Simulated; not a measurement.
# Y2RhC3: a trial structure relaxed, part 2 of 3

Aim: relax Y2RhC3 from this start, ScCo3B2 type (P6/mmm, No. 191), and see where it ends.

DFT PBE, scalar-relativistic, plane waves, PAW. Earlier steps stand in the parts before.

### Step 3. Rough relaxation on the coarse mesh

Edit input.yaml of step 2 so:

```diff
@@ -25 +25,6 @@
   eigenvalues: true
+relax:
+  adjacent_minimum: "off"
+  f_tol: 0.04
+  max_steps: 70
+  cell: { stress_tol: 0.4 }
```

Started as:

```
$ dft run input.yaml --threads 1 --pin off --max-ram 2560MiB --backend cpu --events-out ev --progress --plain --runs-dir out
```

What it wrote:

```text
Warning: RAYON_NUM_THREADS=1 ignored (pool sized by the plan → 1); use --threads N
Engine: dft, aarch64-unknown-linux-gnu
Pseudopotentials: kind: paw
Pseudopotential: Y, paw, valence charge 11, recommended cutoff 420 eV (normal), Y.paw
Pseudopotential: Rh, paw, valence charge 17, recommended cutoff 420 eV (normal), Rh.paw
Pseudopotential: C, paw, valence charge 4, recommended cutoff 420 eV (normal), C.paw
Functional definition: PBE
  parameter kappa = 0.804
  parameter beta = 0.06672455060314922
  exchange = pbe_x(kappa = kappa, mu = beta*pi^2/3)
  correlation = pbe_c(beta = beta)
Crystal: 6 atoms, lattice volume = 87.399 Å³
Basis set: ecut = 420 eV, 1709 PW (Γ), exchange–correlation on 80×80×48 points (8 copies of the dense FFT grid, shifted against one another)
Bands: 32, of which v1, the nominal top of the filled ones, is band 26 counted from 1 (25 counted from 0)
Symmetry: 24 space group operations
Space group: P6/mmm (ITA 191), of the structure as read, at distance tolerance 4.4e-5 Å
k-points: 28 of 216
Non-local potential: Y, projectors of the file, l = 0: 3, l = 1: 2, l = 2: 2, l = 3: 1
Non-local potential: Rh, projectors of the file, l = 0: 3, l = 1: 2, l = 2: 2, l = 3: 1
Non-local potential: C, projectors of the file, l = 0: 2, l = 1: 2, l = 2: 1
PAW form: soft (Blöchl's): semilocal exchange-correlation on the pseudo side does not see the compensation charge
PAW one-centre angular grid: Y, 590 points (default); XC on 64 Gauss nodes
PAW one-centre angular grid: Rh, 590 points (default); XC on 64 Gauss nodes
PAW one-centre angular grid: C, 110 points (default); XC on 64 Gauss nodes
Initial density: superposition of atomic densities (neutral atoms: chi_scale 0, normalization atom), corrected by the library's trained network
Initial wavefunctions: pseudopotential atomic-orbital guess
Functional: x = pbe(κ = 0.804, μ = 0.2195149727645171), c = pbe(β = 0.06672455060314922)
SCF iter   1: F=—  HF=-14843.730634 eV  |F-HF|=—  |Δ(HF+E_count)|=         —  Δρ=1.78e-2  dr2=4.43e-1  ethr=1.77e-3  ⟨swp⟩=5.4  Hψ=3382  notcnv=0
preconditioner: auto → Kerker (q_TF=auto, 2.494 Å⁻¹)  [metal: Δε(μ)=0.012 eV  Ē_g=10.597 eV  σ=0.100 eV  W_gap=0.07  n_scr=26 (ndim 8)  ℏωp=24.8 eV  f_vac=0.000  D(μ)=9.93/eV (n_scr^D=136)]
SCF iter   2: F=—  HF=-14843.712267 eV  |F-HF|=—  |Δ(HF+E_count)|=   1.84e-2  Δρ=8.83e-3  dr2=1.31e-1  ethr=8.68e-4  ⟨swp⟩=1.0  Hψ=1120  notcnv=0
SCF iter   3: F=—  HF=-14843.705503 eV  |F-HF|=—  |Δ(HF+E_count)|=   6.76e-3  Δρ=1.18e-3  dr2=1.28e-3  ethr=2.57e-4  ⟨swp⟩=1.0  Hψ=857  notcnv=0
SCF iter   4: F=—  HF=-14843.705539 eV  |F-HF|=—  |Δ(HF+E_count)|=   3.62e-5  Δρ=3.28e-4  dr2=1.22e-4  ethr=2.52e-6  ⟨swp⟩=1.1  Hψ=906  notcnv=0
SCF iter   5: F=—  HF=-14843.705544 eV  |F-HF|=—  |Δ(HF+E_count)|=   4.69e-6  Δρ=9.71e-5  dr2=7.01e-6  ethr=2.39e-7  ⟨swp⟩=1.1  Hψ=861  notcnv=0
SCF iter   6: F=—  HF=-14843.705560 eV  |F-HF|=—  |Δ(HF+E_count)|=   1.59e-5  Δρ=2.77e-5  dr2=6.82e-7  ethr=1.37e-8  ⟨swp⟩=2.1  Hψ=1092  notcnv=0
SCF iter   7: F=-14843.705560 eV  HF=-14843.705560 eV  |F-HF|=2.81e-8  |Δ(HF+E_count)|=   1.09e-7  Δρ=8.24e-6  dr2=6.13e-8  ethr=1.96e-10  ⟨swp⟩=8.2  Hψ=3462  notcnv=0
SCF 1 converged in 7 iterations: F = -14843.705560 eV  dr2 = 6.13e-8
relax step   1: F+E_penalty+E_count = -14843.70556000 eV  Δ(F+E_penalty+E_count) = +0.000e0 eV  max|allowed force component| = 9.252e-18 eV/Å  Δτ_max = 0.0000 Å  P = +18.744 GPa  Ω = 87.399 Å³  (7 SCF iters, dr2 threshold 1.00e-7 eV, accepted)
Crystal: 6 atoms, lattice volume = 95.513 Å³
Basis set: ecut = 420 eV, 1835 PW (Γ), exchange–correlation on 80×80×48 points (8 copies of the dense FFT grid, shifted against one another)
Initial density: handed on by an earlier stage of this run
Initial wavefunctions: those handed on with the density
SCF iter   1: F=—  HF=-14845.033194 eV  |F-HF|=—  |Δ(HF+E_count)|=         —  Δρ=5.78e-2  dr2=8.50e0  ethr=3.10e-3  ⟨swp⟩=7.1  Hψ=3364  notcnv=0
preconditioner: auto → Kerker (q_TF=auto, 2.457 Å⁻¹)  [metal: Δε(μ)=0.059 eV  Ē_g=10.499 eV  σ=0.100 eV  W_gap=0.31  n_scr=26 (ndim 8)  ℏωp=23.7 eV  f_vac=0.000  D(μ)=6.31/eV (n_scr^D=68)]
SCF iter   2: F=—  HF=-14844.489878 eV  |F-HF|=—  |Δ(HF+E_count)|=   5.43e-1  Δρ=1.66e-2  dr2=9.58e-1  ethr=3.10e-3  ⟨swp⟩=1.9  Hψ=1187  notcnv=0  defer=15
SCF iter   3: F=—  HF=-14844.419093 eV  |F-HF|=—  |Δ(HF+E_count)|=   7.08e-2  Δρ=8.09e-3  dr2=4.92e-2  ethr=1.88e-3  ⟨swp⟩=1.0  Hψ=854  notcnv=0  defer=38
SCF iter   4: F=—  HF=-14844.415649 eV  |F-HF|=—  |Δ(HF+E_count)|=   3.44e-3  Δρ=7.28e-3  dr2=8.09e-2  ethr=9.65e-5  ⟨swp⟩=2.3  Hψ=1426  notcnv=0  defer=40
SCF iter   5: F=—  HF=-14844.410832 eV  |F-HF|=—  |Δ(HF+E_count)|=   4.82e-3  Δρ=1.94e-3  dr2=8.70e-3  ethr=9.65e-5  ⟨swp⟩=1.0  Hψ=877  notcnv=0  defer=39
SCF iter   6: F=—  HF=-14844.410333 eV  |F-HF|=—  |Δ(HF+E_count)|=   5.00e-4  Δρ=1.17e-3  dr2=1.75e-3  ethr=1.71e-5  ⟨swp⟩=1.1  Hψ=869  notcnv=0  defer=39
SCF iter   7: F=—  HF=-14844.410251 eV  |F-HF|=—  |Δ(HF+E_count)|=   8.16e-5  Δρ=1.39e-4  dr2=1.67e-5  ethr=3.44e-6  ⟨swp⟩=1.0  Hψ=857  notcnv=0  defer=39
SCF iter   8: F=—  HF=-14844.410280 eV  |F-HF|=—  |Δ(HF+E_count)|=   2.87e-5  Δρ=3.19e-5  dr2=1.15e-6  ethr=3.27e-8  ⟨swp⟩=2.2  Hψ=1195  notcnv=0  defer=39
SCF iter   9: F=-14844.410280 eV  HF=-14844.410280 eV  |F-HF|=5.53e-9  |Δ(HF+E_count)|=   9.84e-8  Δρ=7.75e-6  dr2=8.87e-8  ethr=1.18e-9  ⟨swp⟩=8.8  Hψ=3351  notcnv=0
SCF 2 converged in 9 iterations: F = -14844.410280 eV  dr2 = 8.87e-8
relax step   2: F+E_penalty+E_count = -14844.41027965 eV  Δ(F+E_penalty+E_count) = -7.047e-1 eV  max|allowed force component| = 1.850e-17 eV/Å  Δτ_max = 0.0000 Å  P = +5.349 GPa  Ω = 95.513 Å³  energy of the carried Pulay correction = -8.745e-3 eV  (9 SCF iters, dr2 threshold 6.00e-7 eV, accepted)
Crystal: 6 atoms, lattice volume = 97.727 Å³
Basis set: ecut = 420 eV, 1921 PW (Γ), exchange–correlation on 80×80×48 points (8 copies of the dense FFT grid, shifted against one another)
iter 1 solved again at ethr=3.03e-3 eV; its pass at ethr=3.10e-3 eV (dr2=1.54e0 eV) is discarded
SCF iter   1: F=—  HF=-14844.640474 eV  |F-HF|=—  |Δ(HF+E_count)|=         —  Δρ=2.46e-2  dr2=1.56e0  ethr=3.03e-3  ⟨swp⟩=1.0  Hψ=4565  notcnv=0
preconditioner: auto → Kerker (q_TF=auto, 2.448 Å⁻¹)  [metal: Δε(μ)=0.013 eV  Ē_g=10.474 eV  σ=0.100 eV  W_gap=0.07  n_scr=26 (ndim 8)  ℏωp=23.5 eV  f_vac=0.000  D(μ)=10.31/eV (n_scr^D=148)]
SCF iter   2: F=—  HF=-14844.565391 eV  |F-HF|=—  |Δ(HF+E_count)|=   7.51e-2  Δρ=1.17e-2  dr2=3.96e-1  ethr=3.03e-3  ⟨swp⟩=1.0  Hψ=896  notcnv=0
SCF iter   3: F=—  HF=-14844.533926 eV  |F-HF|=—  |Δ(HF+E_count)|=   3.15e-2  Δρ=1.83e-3  dr2=9.78e-3  ethr=7.76e-4  ⟨swp⟩=1.0  Hψ=904  notcnv=0
SCF iter   4: F=—  HF=-14844.532987 eV  |F-HF|=—  |Δ(HF+E_count)|=   9.39e-4  Δρ=5.67e-4  dr2=2.89e-4  ethr=1.92e-5  ⟨swp⟩=1.0  Hψ=1103  notcnv=0  defer=1
SCF iter   5: F=—  HF=-14844.532970 eV  |F-HF|=—  |Δ(HF+E_count)|=   1.66e-5  Δρ=1.53e-4  dr2=1.38e-5  ethr=5.67e-7  ⟨swp⟩=2.4  Hψ=1351  notcnv=0  defer=1
SCF iter   6: F=—  HF=-14844.532972 eV  |F-HF|=—  |Δ(HF+E_count)|=   1.20e-6  Δρ=5.49e-5  dr2=2.55e-6  ethr=2.70e-8  ⟨swp⟩=2.6  Hψ=1553  notcnv=0  defer=1
SCF iter   7: F=-14844.532972 eV  HF=-14844.532972 eV  |F-HF|=1.82e-8  |Δ(HF+E_count)|=   8.91e-9  Δρ=1.01e-5  dr2=1.14e-7  ethr=1.18e-9  ⟨swp⟩=7.3  Hψ=3469  notcnv=0
SCF 3 converged in 7 iterations: F = -14844.532972 eV  dr2 = 1.14e-7
relax step   3: F+E_penalty+E_count = -14844.53297163 eV  Δ(F+E_penalty+E_count) = -1.227e-1 eV  max|allowed force component| = 9.252e-18 eV/Å  Δτ_max = 0.0000 Å  P = +0.878 GPa  Ω = 97.727 Å³  energy of the carried Pulay correction = -1.141e-2 eV  (7 SCF iters, dr2 threshold 6.00e-7 eV, accepted)
Crystal: 6 atoms, lattice volume = 98.313 Å³
Basis set: ecut = 420 eV, 1945 PW (Γ), exchange–correlation on 80×80×48 points (8 copies of the dense FFT grid, shifted against one another)
iter 1 solved again at ethr=8.71e-5 eV; its pass at ethr=3.10e-3 eV (dr2=4.44e-2 eV) is discarded
SCF iter   1: F=—  HF=-14844.537827 eV  |F-HF|=—  |Δ(HF+E_count)|=         —  Δρ=4.20e-3  dr2=4.54e-2  ethr=8.71e-5  ⟨swp⟩=1.0  Hψ=3593  notcnv=0
preconditioner: auto → Kerker (q_TF=auto, 2.446 Å⁻¹)  [metal: Δε(μ)=0.008 eV  Ē_g=10.463 eV  σ=0.100 eV  W_gap=0.05  n_scr=26 (ndim 8)  ℏωp=23.4 eV  f_vac=0.000  D(μ)=9.26/eV (n_scr^D=124)]
SCF iter   2: F=—  HF=-14844.535853 eV  |F-HF|=—  |Δ(HF+E_count)|=   1.97e-3  Δρ=1.94e-3  dr2=1.10e-2  ethr=8.71e-5  ⟨swp⟩=1.0  Hψ=896  notcnv=0
SCF iter   3: F=—  HF=-14844.535046 eV  |F-HF|=—  |Δ(HF+E_count)|=   8.08e-4  Δρ=3.64e-4  dr2=3.61e-4  ethr=2.16e-5  ⟨swp⟩=1.0  Hψ=896  notcnv=0
SCF iter   4: F=—  HF=-14844.535029 eV  |F-HF|=—  |Δ(HF+E_count)|=   1.60e-5  Δρ=1.22e-4  dr2=1.88e-5  ethr=7.07e-7  ⟨swp⟩=1.0  Hψ=897  notcnv=0
SCF iter   5: F=—  HF=-14844.535026 eV  |F-HF|=—  |Δ(HF+E_count)|=   3.62e-6  Δρ=3.37e-5  dr2=8.10e-7  ethr=3.69e-8  ⟨swp⟩=2.1  Hψ=1244  notcnv=0
SCF iter   6: F=-14844.535026 eV  HF=-14844.535026 eV  |F-HF|=2.80e-8  |Δ(HF+E_count)|=   1.05e-8  Δρ=1.16e-5  dr2=8.03e-8  ethr=1.18e-9  ⟨swp⟩=5.0  Hψ=3229  notcnv=0
SCF 4 converged in 6 iterations: F = -14844.535026 eV  dr2 = 8.03e-8
relax step   4: F+E_penalty+E_count = -14844.53502586 eV  Δ(F+E_penalty+E_count) = -2.054e-3 eV  max|allowed force component| = 1.388e-17 eV/Å  Δτ_max = 0.0000 Å  P = +0.054 GPa  Ω = 98.313 Å³  energy of the carried Pulay correction = -1.203e-2 eV  (6 SCF iters, dr2 threshold 6.00e-7 eV, accepted)
Basis set: ecut = 420 eV, 1945 PW (Γ), exchange–correlation on 80×80×50 points (8 copies of the dense FFT grid, shifted against one another)
Initial wavefunctions: pseudopotential atomic-orbital guess (no wavefunctions were taken with the density)
iter 1 solved again at ethr=5.16e-7 eV; its pass at ethr=3.10e-3 eV (dr2=2.63e-4 eV) is discarded
SCF iter   1: F=—  HF=-14844.558063 eV  |F-HF|=—  |Δ(HF+E_count)|=         —  Δρ=1.03e-3  dr2=1.60e-4  ethr=5.16e-7  ⟨swp⟩=3.0  Hψ=5404  notcnv=0
preconditioner: auto → Kerker (q_TF=auto, 2.446 Å⁻¹)  [metal: Δε(μ)=0.019 eV  Ē_g=10.463 eV  σ=0.100 eV  W_gap=0.11  n_scr=26 (ndim 8)  ℏωp=23.4 eV  f_vac=0.000  D(μ)=9.27/eV (n_scr^D=124)]
SCF iter   2: F=—  HF=-14844.561586 eV  |F-HF|=—  |Δ(HF+E_count)|=   3.52e-3  Δρ=5.28e-4  dr2=3.13e-5  ethr=3.14e-7  ⟨swp⟩=2.0  Hψ=1240  notcnv=0
SCF iter   3: F=—  HF=-14844.562726 eV  |F-HF|=—  |Δ(HF+E_count)|=   1.14e-3  Δρ=6.91e-5  dr2=6.82e-7  ethr=6.13e-8  ⟨swp⟩=2.0  Hψ=1269  notcnv=0
SCF iter   4: F=—  HF=-14844.562746 eV  |F-HF|=—  |Δ(HF+E_count)|=   1.96e-5  Δρ=9.64e-6  dr2=8.58e-8  ethr=1.34e-9  ⟨swp⟩=2.0  Hψ=1271  notcnv=0
SCF iter   5: F=—  HF=-14844.562746 eV  |F-HF|=—  |Δ(HF+E_count)|=   4.21e-8  Δρ=2.33e-6  dr2=1.02e-8  ethr=1.68e-10  ⟨swp⟩=2.4  Hψ=1212  notcnv=0
SCF iter   6: F=-14844.562746 eV  HF=-14844.562746 eV  |F-HF|=1.20e-10  |Δ(HF+E_count)|=   1.01e-9  Δρ=6.60e-7  dr2=8.01e-10  ethr=7.53e-12  ⟨swp⟩=4.0  Hψ=2730  notcnv=0
SCF 5 converged in 6 iterations: F = -14844.562746 eV  dr2 = 8.01e-10
relax step   5: F+E_penalty+E_count = -14844.56274588 eV  Δ(F+E_penalty+E_count) = -2.772e-2 eV  max|allowed force component| = 1.388e-17 eV/Å  Δτ_max = 0.0000 Å  P = +0.390 GPa  Ω = 98.313 Å³  stress off target by 7.49e-1 GPa  SCF on the basis re-selected at this cell (its energy is not comparable with the rows above)  (6 SCF iters)
basis re-selected at this cell: Δ(F+E_penalty+E_count) = -2.772e-2 eV, ΔP = +0.335 GPa vs the last step (what re-selecting the basis moved, of the pressure what is left beyond the Pulay correction that the steps carried, after the strain that the cell walked since its last selection, with what the two solves' SCF thresholds leave and, on support functions, any second-order correction that the steps lacked; it is no measure of the basis error at this ecutwfc). The dense FFT grid was sized anew with the basis: this SCF ran on 40×40×25 points, the steps before it on 40×40×24, so part of this shift can come from that change (see relax.cell in the input reference). This SCF's stress stands 7.49e-1 GPa from its target on what of the cell is left free (relax.cell.stress_tol is 4.00e-1 GPa) and its largest allowed force component is 1.39e-17 eV/Å (relax.f_tol is 4.00e-2 eV/Å): not within both, so this SCF does not close the relaxation
Crystal: 6 atoms, lattice volume = 98.545 Å³
Basis set: ecut = 420 eV, 1957 PW (Γ), exchange–correlation on 80×80×50 points (8 copies of the dense FFT grid, shifted against one another)
iter 1 solved again at ethr=2.00e-5 eV; its pass at ethr=3.10e-3 eV (dr2=1.02e-2 eV) is discarded
SCF iter   1: F=—  HF=-14844.563840 eV  |F-HF|=—  |Δ(HF+E_count)|=         —  Δρ=1.99e-3  dr2=1.03e-2  ethr=2.00e-5  ⟨swp⟩=1.1  Hψ=3500  notcnv=0
preconditioner: auto → Kerker (q_TF=auto, 2.445 Å⁻¹)  [metal: Δε(μ)=0.025 eV  Ē_g=10.465 eV  σ=0.100 eV  W_gap=0.14  n_scr=26 (ndim 8)  ℏωp=23.4 eV  f_vac=0.000  D(μ)=9.09/eV (n_scr^D=112)]
SCF iter   2: F=—  HF=-14844.563427 eV  |F-HF|=—  |Δ(HF+E_count)|=   4.13e-4  Δρ=9.41e-4  dr2=2.59e-3  ethr=2.00e-5  ⟨swp⟩=1.0  Hψ=896  notcnv=0
SCF iter   3: F=—  HF=-14844.563234 eV  |F-HF|=—  |Δ(HF+E_count)|=   1.93e-4  Δρ=2.02e-4  dr2=8.58e-5  ethr=5.08e-6  ⟨swp⟩=1.0  Hψ=896  notcnv=0
SCF iter   4: F=—  HF=-14844.563199 eV  |F-HF|=—  |Δ(HF+E_count)|=   3.48e-5  Δρ=6.31e-5  dr2=4.54e-6  ethr=1.68e-7  ⟨swp⟩=1.0  Hψ=896  notcnv=0
iter 5 did not close the SCF: its close was put off for the readings that it lacked (scf_convergence_deferred on its scf_iter line)
SCF iter   5: F=-14844.563198 eV  HF=-14844.563198 eV  |F-HF|=5.73e-8  |Δ(HF+E_count)|=   8.33e-7  Δρ=1.86e-5  dr2=2.04e-7  ethr=8.91e-9  ⟨swp⟩=2.2  Hψ=1287  notcnv=0
SCF iter   6: F=-14844.563198 eV  HF=-14844.563198 eV  |F-HF|=9.07e-9  |Δ(HF+E_count)|=   1.43e-9  Δρ=6.95e-6  dr2=2.19e-8  ethr=4.00e-10  ⟨swp⟩=2.0  Hψ=3075  notcnv=0
SCF 6 converged in 6 iterations: F = -14844.563198 eV  dr2 = 2.19e-8
relax step   6: F+E_penalty+E_count = -14844.56319818 eV  Δ(F+E_penalty+E_count) = -4.523e-4 eV  max|allowed force component| = 2.125e-17 eV/Å  Δτ_max = 0.0000 Å  P = +0.024 GPa  Ω = 98.545 Å³  energy of the carried Pulay correction = -2.635e-4 eV  (6 SCF iters, dr2 threshold 6.00e-7 eV, accepted)
iter 1 solved again at ethr=4.37e-7 eV; its pass at ethr=3.10e-3 eV (dr2=2.23e-4 eV) is discarded
SCF iter   1: F=—  HF=-14844.563453 eV  |F-HF|=—  |Δ(HF+E_count)|=         —  Δρ=6.28e-5  dr2=1.17e-7  ethr=4.37e-7  ⟨swp⟩=3.0  Hψ=5409  notcnv=0
eigensolver tolerance schedule: the retry pair's looser diagonalisation over-reported the residual by 1900.60 of it (diagonalisation noise at 0.37 of the residual, at the tolerance the schedule requests for it); recorded, not acted on — ethr = c·dr2/N_el stays at c = 1.0e-1
preconditioner: auto → Kerker (q_TF=auto, 2.445 Å⁻¹)  [metal: Δε(μ)=0.026 eV  Ē_g=10.465 eV  σ=0.100 eV  W_gap=0.14  n_scr=26 (ndim 8)  ℏωp=23.4 eV  f_vac=0.000  D(μ)=9.11/eV (n_scr^D=124)]
SCF iter   2: F=—  HF=-14844.563460 eV  |F-HF|=—  |Δ(HF+E_count)|=   6.87e-6  Δρ=3.17e-5  dr2=3.80e-8  ethr=2.30e-10  ⟨swp⟩=2.0  Hψ=1579  notcnv=0
iter 3 did not close the SCF: its close was put off for the readings that it lacked (scf_convergence_deferred on its scf_iter line)
SCF iter   3: F=-14844.563467 eV  HF=-14844.563467 eV  |F-HF|=1.68e-7  |Δ(HF+E_count)|=   6.92e-6  Δρ=5.10e-6  dr2=2.28e-9  ethr=7.44e-11  ⟨swp⟩=2.0  Hψ=1014  notcnv=0
iter 4 did not close the SCF: its close was put off for the readings that it lacked (scf_convergence_deferred on its scf_iter line)
SCF iter   4: F=-14844.563467 eV  HF=-14844.563467 eV  |F-HF|=5.64e-11  |Δ(HF+E_count)|=   1.68e-7  Δρ=5.67e-7  dr2=4.99e-10  ethr=4.46e-12  ⟨swp⟩=2.2  Hψ=1142  notcnv=0
iter 5 did not close the SCF: its close was put off for the readings that it lacked (scf_convergence_deferred on its scf_iter line)
SCF iter   5: F=-14844.563467 eV  HF=-14844.563467 eV  |F-HF|=1.82e-11  |Δ(HF+E_count)|=  1.51e-10  Δρ=2.17e-7  dr2=6.04e-11  ethr=1.00e-12  ⟨swp⟩=1.7  Hψ=1104  notcnv=0
SCF iter   6: F=-14844.563467 eV  HF=-14844.563467 eV  |F-HF|=0.00e0  |Δ(HF+E_count)|=  1.82e-12  Δρ=8.43e-8  dr2=4.24e-12  ethr=1.00e-12  ⟨swp⟩=1.9  Hψ=1953  notcnv=0
SCF 7 converged in 6 iterations: F = -14844.563467 eV  dr2 = 4.24e-12
relax step   7: F+E_penalty+E_count = -14844.56346732 eV  Δ(F+E_penalty+E_count) = -2.691e-4 eV  max|allowed force component| = 2.125e-17 eV/Å  Δτ_max = 0.0000 Å  P = +0.024 GPa  Ω = 98.545 Å³  stress off target by 4.52e-2 GPa  SCF on the basis re-selected at this cell (its energy is not comparable with the rows above)  (6 SCF iters)
basis re-selected at this cell: Δ(F+E_penalty+E_count) = -2.691e-4 eV, ΔP = +0.000 GPa vs the last step (what re-selecting the basis moved, of the pressure what is left beyond the Pulay correction that the steps carried, after the strain that the cell walked since its last selection, with what the two solves' SCF thresholds leave and, on support functions, any second-order correction that the steps lacked; it is no measure of the basis error at this ecutwfc). This SCF's stress stands 4.52e-2 GPa from its target on what of the cell is left free (relax.cell.stress_tol is 4.00e-1 GPa) and its largest allowed force component is 2.13e-17 eV/Å (relax.f_tol is 4.00e-2 eV/Å): within both
SCF converged after 6 iterations
Free energy (F): -14844.563467 eV
Harris-Foulkes:  -14844.563467 eV  (|F-HF|=0.00e0)
Internal energy: -14844.517901 eV  (E = F + TS)
E sigma→0 (E₀):  -14844.540684 eV
Entropy (-TS):   -0.045566 eV (-7.594 meV/atom)
Fermi energy:    9.837224 eV
--- Per-component energies (eV) ---
  E_band       = -405.831607
  E_kinetic    = 1432.053715
  E_local      = -3694.906301  (includes V_loc(G=0)·N_el)
  E_nonlocal   = 544.564394
  E_hartree    = 1278.456592
  E_xc         = -706.696386
  E_vxc        = -846.975518  (∫ρ·V_xc dr)
  E_paw        = -9534.583473  (= ΣΔE_a)
  E_vpaw       = -397.482065  (= ΣTr[D̂ρ^β])
  E_aug_tail   = 0.000938  (compensation charges beyond the density's cutoff)
  E_ewald      = -4163.407381
  E_smearing   = -0.045566  (= −TS)
  E_closure    = 0.000000  (closes the sum)
  Σ components = -14844.563467   (vs F -14844.563467, Δ=0.00e0)
--- Forces (eV/Å), atoms counted from 1 ---
  atom   1  Y      0.00000000    -0.00000000     0.00000000
  atom   2  Y     -0.00000000     0.00000000    -0.00000000
  atom   3  Rh     0.00000000    -0.00000000     0.00000000
  atom   4  C     -0.00000000     0.00000000     0.00000000
  atom   5  C      0.00000000     0.00000000     0.00000000
  atom   6  C      0.00000000     0.00000000     0.00000000
  max |Σ_I F_I| component: 2.31e-18 eV/Å
--- Stress (GPa, compression-positive) ---
        0.013568      -0.000000       0.000000
       -0.000000       0.013568       0.000000
        0.000000       0.000000       0.045155
  P = ⅓ Tr σ = 0.0241 GPa (0.241 kbar)
--- Band table (eV; the first three rows and the last of 28) ---
  k-point 0: bands = ["-67.1628", "-35.1180", "-35.1180", "-35.0428", "-30.5115", "-30.3738", "-11.0401", "-11.0401", "-10.5516", "-10.3834", "-10.3834", "-10.3164", "-0.5080", "2.5442", "2.5442", "5.8334", "7.8263", "7.8263", "8.4547", "8.4547", "8.4716", "9.0716", "9.0716", "9.1088", "9.3749", "9.3749", "10.2955", "12.0033", "12.0033", "12.3684", "14.5173", "14.5173"]
  k-point 1: bands = ["-67.1627", "-35.1178", "-35.1178", "-35.0451", "-30.5057", "-30.3685", "-11.0194", "-11.0194", "-10.6860", "-10.4138", "-10.3716", "-10.3716", "-0.1113", "2.3027", "2.3027", "6.3455", "7.6211", "7.6211", "8.0207", "8.5188", "8.5188", "9.2477", "9.2477", "9.2929", "9.5972", "9.5972", "10.5398", "11.5432", "11.5432", "12.4348", "14.8924", "14.8924"]
  k-point 2: bands = ["-67.1626", "-35.1174", "-35.1174", "-35.0496", "-30.4942", "-30.3580", "-10.9775", "-10.9775", "-10.9386", "-10.6017", "-10.3477", "-10.3477", "0.7792", "1.8691", "1.8691", "6.9305", "7.2586", "7.2586", "7.5294", "8.5914", "8.5914", "9.6008", "9.6008", "9.6821", "9.9013", "9.9013", "11.3439", "11.3439", "11.5391", "12.5732", "13.5405", "13.5405"]
  k-point 27: bands = ["-67.1625", "-35.1175", "-35.1175", "-35.0518", "-30.4207", "-30.4207", "-11.0316", "-10.8785", "-10.8785", "-10.6501", "-10.6501", "-10.2544", "1.4585", "1.4585", "1.4910", "7.6284", "7.6284", "8.4104", "8.4104", "8.7713", "8.7947", "9.2107", "9.2649", "9.2649", "9.3928", "9.3928", "10.0038", "11.1948", "11.5279", "11.5279", "14.0704", "14.0704"]
--- Relaxed structure (5 steps of the walk, 5 accepted, 2 SCFs on fresh bases) ---
  F+E_penalty+E_count = -14844.56346732 eV   max|allowed force component| = 2.125e-17 eV/Å   (the final SCF, on the basis selected at the relaxed cell)
  cell:  # Å, volume = 98.5453 Å³
    - [5.555478901536181, 1.0806747874931334e-32, -1.5892276286663725e-34]
    - [-2.7777394507680904, 4.8111858589188, -5.816976844879947e-35]
    - [-9.67709121679219e-35, -9.67709121679219e-35, 3.6869083298427645]
  atoms:
    - { symbol: Y, position: [0.3333333333333333, 0.6666666666666667, 1.0691058840368783e-50] }
    - { symbol: Y, position: [0.6666666666666667, 0.3333333333333333, 5.345529420184391e-51] }
    - { symbol: Rh, position: [-2.565450694461052e-34, -1.1840040915268728e-34, -2.0590230357872116e-84] }
    - { symbol: C, position: [0.5, 1.2303942785501877e-34, 0.5] }
    - { symbol: C, position: [0.5, 0.49999999999999994, 0.5] }
    - { symbol: C, position: [-2.7755575615628914e-17, 0.49999999999999994, 0.5] }
```

Run time: 35 s. Hardware: 1 thread of Arm Neoverse V1, shared host; peak memory 0.4 GiB.

Step by step:

```
step  E - E(step 1) (eV/cell)  largest force component (eV/Å)  pressure (GPa)  volume (Å³)
   1                   0.0000                          0.0000           18.74        87.40
   2                  -0.7047                          0.0000            5.35        95.51
   3                  -0.8274                          0.0000            0.88        97.73
   4                  -0.8295                          0.0000            0.05        98.31
   5                  -0.8572                          0.0000            0.39        98.31
   6                  -0.8576                          0.0000            0.02        98.55
   7                  -0.8579                          0.0000            0.02        98.55
```

Step 1 is the start. Steps 5, 7 each repeat the geometry before them on a plane-wave basis chosen anew, so the energy can jump there without any move.

|  | before | after | change |
| --- | --- | --- | --- |
| a (Å) | 5.493 | 5.555 | +1.1 % |
| b (Å) | 5.493 | 5.555 | +1.1 % |
| c (Å) | 3.345 | 3.687 | +10.2 % |
| volume (Å³/atom) | 14.57 | 16.42 | +12.8 % |
| shortest distance (Å) | 2.305 | 2.443 | +6.0 % |
| space group (0.01 Å) | P6/mmm | P6/mmm | same |

The run keeps the 24 symmetry operations of the start, so it could not have lowered the symmetry.

(Part 2 of 3 ends here.)
